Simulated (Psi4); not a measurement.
**CH3F3Si (SMILES C[Si](F)(F)F): revPBE/6-31G(d) (spherical functions)**

What is the energy change on altering one bond length of CH3F3Si at revPBE/6-31G* (spherical functions)? 

The calculation is run with Psi4 1.11.

1 further run of the same task is left out (set aside as unsound or not needed).

## 1. The system as given

The species is CH3F3Si (8 atoms), meant as a singlet with charge 0. SMILES: `C[Si](F)(F)F`. The shape is that of a PBE0-D4/def2-TZVP optimisation.

Bond lengths: C1–Si2 1.828 Å, Si2–F3 1.579 Å, Si2–F4 1.579 Å, Si2–F5 1.579 Å, C1–H6 1.092 Å, C1–H7 1.092 Å, C1–H8 1.092 Å. Some angles: C1–Si2–F3 111.8°, C1–Si2–F4 111.8°, C1–Si2–F5 111.8°, F3–Si2–F4 107.1°, F3–Si2–F5 107.1°, F4–Si2–F5 107.1°, Si2–C1–H6 110.5°, Si2–C1–H7 110.5°, Si2–C1–H8 110.5°, H6–C1–H7 108.4°.

## 2. Energy and gradient at revPBE/6-31G(d) (spherical functions)

ch3f3si.xyz reads:

```xyz
8
CH3F3Si
C     -0.805300    -0.182700     0.524000
Si     0.702800     0.141500    -0.456400
F      1.973400    -0.547200     0.179200
F      0.569400    -0.403000    -1.932400
F      1.014000     1.686000    -0.557800
H     -1.002200    -1.255200     0.579500
H     -0.690300     0.199900     1.540100
H     -1.669800     0.303700     0.067900
```

ch3f3si.py reads:

```python
import psi4

psi4.set_memory(1600000000)
psi4.set_num_threads(1)
psi4.set_output_file('run.log', False)

with open('ch3f3si.xyz') as f:
    atoms = ''.join(f.readlines()[2:])
mol = psi4.geometry('0 1\n' + atoms + 'symmetry c1\nno_reorient\nno_com')

options = {'basis': '6-31G*', 'puream': True, 'e_convergence': 1e-09, 'd_convergence': 1e-08, 'scf_type': 'pk', 'dft_radial_points': 99, 'dft_spherical_points': 590}
psi4.set_options(options)

E, wfn = psi4.gradient('revpbe', return_wfn=True)
psi4.oeprop(wfn, 'DIPOLE', 'WIBERG_LOWDIN_INDICES', 'QUADRUPOLE', title='REVPBE')
print('gradient / Eh bohr^-1')
print(E.np.round(6))
print(f'energy = {wfn.energy():.10f} Eh')
for k, v in sorted(psi4.core.scalar_variables().items()):
    print(f'{k:45s} {v:18.10f}')
```

Started as:

```sh
$ python ch3f3si.py
```

run.log:

```text
[...]
  Running in c1 symmetry.
[...]
  Nuclear repulsion =  263.834403530790382
[...]
  Multiplicity = 1
[...]
  Nalpha       = 25
  Nbeta        = 25
[...]
    Number of basis functions: 80
[...]
   @RKS iter   1:  -628.61874028521834   -2.30801e-01   1.05794e-02 ADIIS/DIIS
[...]
   @RKS iter  11:  -628.92262202799270   -1.47793e-12   7.74786e-10 DIIS
[...]
    Orbital Energies [Eh]
    ---------------------
    Doubly Occupied:
       1A    -65.516250     2A    -24.280519     3A    -24.280483
       4A    -24.280466     5A     -9.907050     6A     -5.139241
       7A     -3.546637     8A     -3.546637     9A     -3.542572
      10A     -1.110120    11A     -1.082650    12A     -1.082626
      13A     -0.659816    14A     -0.501286    15A     -0.436605
      16A     -0.436596    17A     -0.411147    18A     -0.385265
      19A     -0.385247    20A     -0.379588    21A     -0.379579
      22A     -0.349888    23A     -0.349874    24A     -0.339686
      25A     -0.312096
[...]
  @RKS Final Energy:  -628.92262202799270
   => Energetics <=
    Nuclear Repulsion Energy =            263.8344035307903823
    One-Electron Energy =               -1398.0180514297908303
    Two-Electron Energy =                 564.1512411713526944
    DFT Exchange-Correlation Energy =     -58.8902153003450977
    Empirical Dispersion Energy =           0.0000000000000000
    VV10 Nonlocal Energy =                  0.0000000000000000
    Total Energy =                       -628.9226220279927020
[...]
  -Total Gradient:
     Atom            X                  Y                   Z
    ------   -----------------  -----------------  -----------------
       1        0.003247794009     0.000731394022    -0.002157179769
       2        0.012463864705     0.002723260469    -0.008056914563
       3       -0.022985552780     0.013050011780    -0.012430069195
       4        0.003270680412     0.010337521509     0.027045362651
       5       -0.004967539370    -0.028663035398     0.001379278658
       6        0.002232836753     0.007009284251    -0.000986317195
       7        0.000265377770    -0.002226635492    -0.007093420688
       8        0.006498100159    -0.002885219995     0.002264347063
[...]
 Multipole Moments:
 ------------------------------------------------------------------------------------
     Multipole            Electronic (a.u.)      Nuclear  (a.u.)        Total (a.u.)
 ------------------------------------------------------------------------------------
 L = 1.  Multiply by 2.5417464519 to convert [e a0] to [Debye]
 Dipole X            :        -64.3134714           63.6011894           -0.7122820
 Dipole Y            :        -12.9188702           12.7658559           -0.1530144
 Dipole Z            :         41.7671948          -41.3039329            0.4632619
 Magnitude           :                                                    0.8633485
 L = 2.  Multiply by 1.3450342976 to convert [e a0^2] to [Debye ang]
 Quadrupole XX       :       -248.4421824          222.4618710          -25.9803114
 Quadrupole XY       :        -23.2135799           23.1779632           -0.0356167
[...]
```

On the terminal:

```text
gradient / Eh bohr^-1
[[ 0.003248  0.000731 -0.002157]
 [ 0.012464  0.002723 -0.008057]
 [-0.022986  0.01305  -0.01243 ]
 [ 0.003271  0.010338  0.027045]
 [-0.004968 -0.028663  0.001379]
 [ 0.002233  0.007009 -0.000986]
 [ 0.000265 -0.002227 -0.007093]
 [ 0.006498 -0.002885  0.002264]]
energy = -628.9226220280 Eh
CURRENT ENERGY                                   -628.9226220280
CURRENT REFERENCE ENERGY                         -628.9226220280
DD SOLVATION ENERGY                                 0.0000000000
DFT FUNCTIONAL TOTAL ENERGY                      -628.9226220280
DFT TOTAL ENERGY                                 -628.9226220280
DFT VV10 ENERGY                                     0.0000000000
DFT XC ENERGY                                     -58.8902153003
GRID ELECTRONS ALPHA                               24.9999989662
GRID ELECTRONS BETA                                24.9999989662
GRID ELECTRONS TOTAL                               49.9999979324
NUCLEAR REPULSION ENERGY                          263.8344035308
ONE-ELECTRON ENERGY                             -1398.0180514298
PCM POLARIZATION ENERGY                             0.0000000000
PE ENERGY                                           0.0000000000
SCF ITERATION ENERGY                             -628.9226220280
SCF ITERATIONS                                     11.0000000000
SCF TOTAL ENERGY                                 -628.9226220280
TWO-ELECTRON ENERGY                               564.1512411714
XC GRID RADIAL POINTS                              99.0000000000
XC GRID SPHERICAL POINTS                          590.0000000000
XC GRID TOTAL POINTS                           444840.0000000000
```

Wall time 19 s (1 thread of Intel Xeon Platinum 8488C (Sapphire Rapids), shared host); peak memory 1.1 GiB.

## 3. The distorted shape

input.inp reads:

```
memory 1.6 GB

molecule mol {
  C
  Si 1 1.827746
  F 2 2.8419 1 111.75966
  F 2 1.578877 1 111.75029 3 119.99737
  F 2 1.578799 4 107.09675 1 -122.69605
  H 1 1.091836 2 110.50576 5 179.89983
  H 1 1.091818 6 108.41558 2 -121.23316
  H 1 1.091775 7 108.42554 6 117.51919
  symmetry c1
  no_reorient
  no_com
}

set basis 6-31G*
set puream true
set e_convergence 1e-09
set d_convergence 1e-08
set scf_type pk
set dft_radial_points 99
set dft_spherical_points 590

energy_value, wavefunction = gradient('revpbe', return_wfn=True)
oeprop(wavefunction, 'MULLIKEN_CHARGES', 'DIPOLE', 'LOWDIN_CHARGES', title='REVPBE')
```

Started as:

```sh
$ psi4 -i input.inp -o input.out -n 1
```

input.out:

```text
[...]
  Running in c1 symmetry.
[...]
  Nuclear repulsion =  231.088415320342421
[...]
  Multiplicity = 1
[...]
  Nalpha       = 25
  Nbeta        = 25
[...]
    Number of basis functions: 80
[...]
   @RKS iter   1:  -628.32869613512139   -2.98116e-01   1.19591e-02 DIIS/ADIIS
[...]
   @RKS iter  16:  -628.74700753728609   -7.61702e-12   7.30337e-09 DIIS
[...]
    Orbital Energies [Eh]
    ---------------------
    Doubly Occupied:
       1A    -65.571743     2A    -24.326704     3A    -24.326662
       4A    -24.152769     5A     -9.949806     6A     -5.192680
       7A     -3.600683     8A     -3.599629     9A     -3.595995
      10A     -1.143717    11A     -1.124958    12A     -0.892444
      13A     -0.698435    14A     -0.531150    15A     -0.471699
      16A     -0.441026    17A     -0.439663    18A     -0.420964
      19A     -0.412687    20A     -0.399570    21A     -0.387081
      22A     -0.369096    23A     -0.242146    24A     -0.196202
      25A     -0.195667
[...]
  @RKS Final Energy:  -628.74700753728609
   => Energetics <=
    Nuclear Repulsion Energy =            231.0884153203424205
    One-Electron Energy =               -1332.2013436637548693
    Two-Electron Energy =                 531.0807469090314044
    DFT Exchange-Correlation Energy =     -58.7148261029050147
    Empirical Dispersion Energy =           0.0000000000000000
    VV10 Nonlocal Energy =                  0.0000000000000000
    Total Energy =                       -628.7470075372860947
[...]
  -Total Gradient:
     Atom            X                  Y                   Z
    ------   -----------------  -----------------  -----------------
       1       -0.000007464336     0.011069850876     0.010812051818
       2       -0.000061746082     0.051906167708    -0.013156443889
       3        0.000000493786    -0.052600639412     0.021341042447
       4       -0.020742195034    -0.004201179109    -0.011383791453
       5        0.020793421325    -0.004225560394    -0.011403516115
       6       -0.005361552138     0.003715724248     0.002311432872
       7        0.005360348770     0.003730925324     0.002335501932
       8        0.000018696934    -0.009387771060    -0.000914309754
[...]
 Multipole Moments:
 ------------------------------------------------------------------------------------
     Multipole            Electronic (a.u.)      Nuclear  (a.u.)        Total (a.u.)
 ------------------------------------------------------------------------------------
 L = 1.  Multiply by 2.5417464519 to convert [e a0] to [Debye]
 Dipole X            :          0.0000389           -0.0002502           -0.0002113
 Dipole Y            :          0.4310443            1.1072681            1.5383124
 Dipole Z            :          6.6637868           -8.3141047           -1.6503178
 Magnitude           :                                                    2.2560927
[...]
  Mulliken Charges: (a.u.)
   Center  Symbol    Alpha    Beta     Spin     Total
       1     C     3.36942  3.36942  0.00000 -0.73884
       2    SI     6.47886  6.47886  0.00000  1.04228
       3     F     4.69725  4.69725  0.00000 -0.39451
       4     F     4.65392  4.65392  0.00000 -0.30784
       5     F     4.65391  4.65391  0.00000 -0.30782
       6     H     0.38135  0.38135  0.00000  0.23729
       7     H     0.38134  0.38134  0.00000  0.23732
       8     H     0.38394  0.38394  0.00000  0.23212
   Total alpha = 25.00000, Total beta = 25.00000, Total charge = -0.00000
[...]
```

Wall time 20 s (1 thread of Intel Xeon Platinum 8488C (Sapphire Rapids), shared host); peak memory 1.1 GiB.

## 4. Outcome

At revPBE/6-31G* (spherical functions):

```
                                                          quantity          value
                                         first shape: total energy  -628.92262 Eh
                                        first shape: dipole moment         2.19 D
                                          first shape: HOMO energy       -8.49 eV
                                          first shape: LUMO energy        0.90 eV
                                        first shape: HOMO–LUMO gap        9.39 eV
                             first shape: largest force on an atom     1.502 eV/Å
                                     distorted shape: total energy  -628.74701 Eh
                                    distorted shape: dipole moment         5.73 D
                                      distorted shape: HOMO energy       -5.32 eV
                                      distorted shape: LUMO energy       -4.09 eV
                                    distorted shape: HOMO–LUMO gap        1.24 eV
                         distorted shape: largest force on an atom     2.919 eV/Å
energy change with the Si2–F3 bond stretched from 1.579 to 2.842 Å       4.779 eV
```

One bond (distorted shape) is far stretched, which a spin-restricted single reference describes badly; a broken-symmetry solution may lie lower. With the Si2–F3 bond stretched from 1.579 to 2.842 Å the energy rises by 4.78 eV (110 kcal/mol). The first shape isn't relaxed at this level, so the change isn't measured from a minimum. A restricted reference can't describe the breaking bond well at this length. The largest force (first shape) is 1.50 eV/Å: the shape isn't a stationary point for this species at this level.
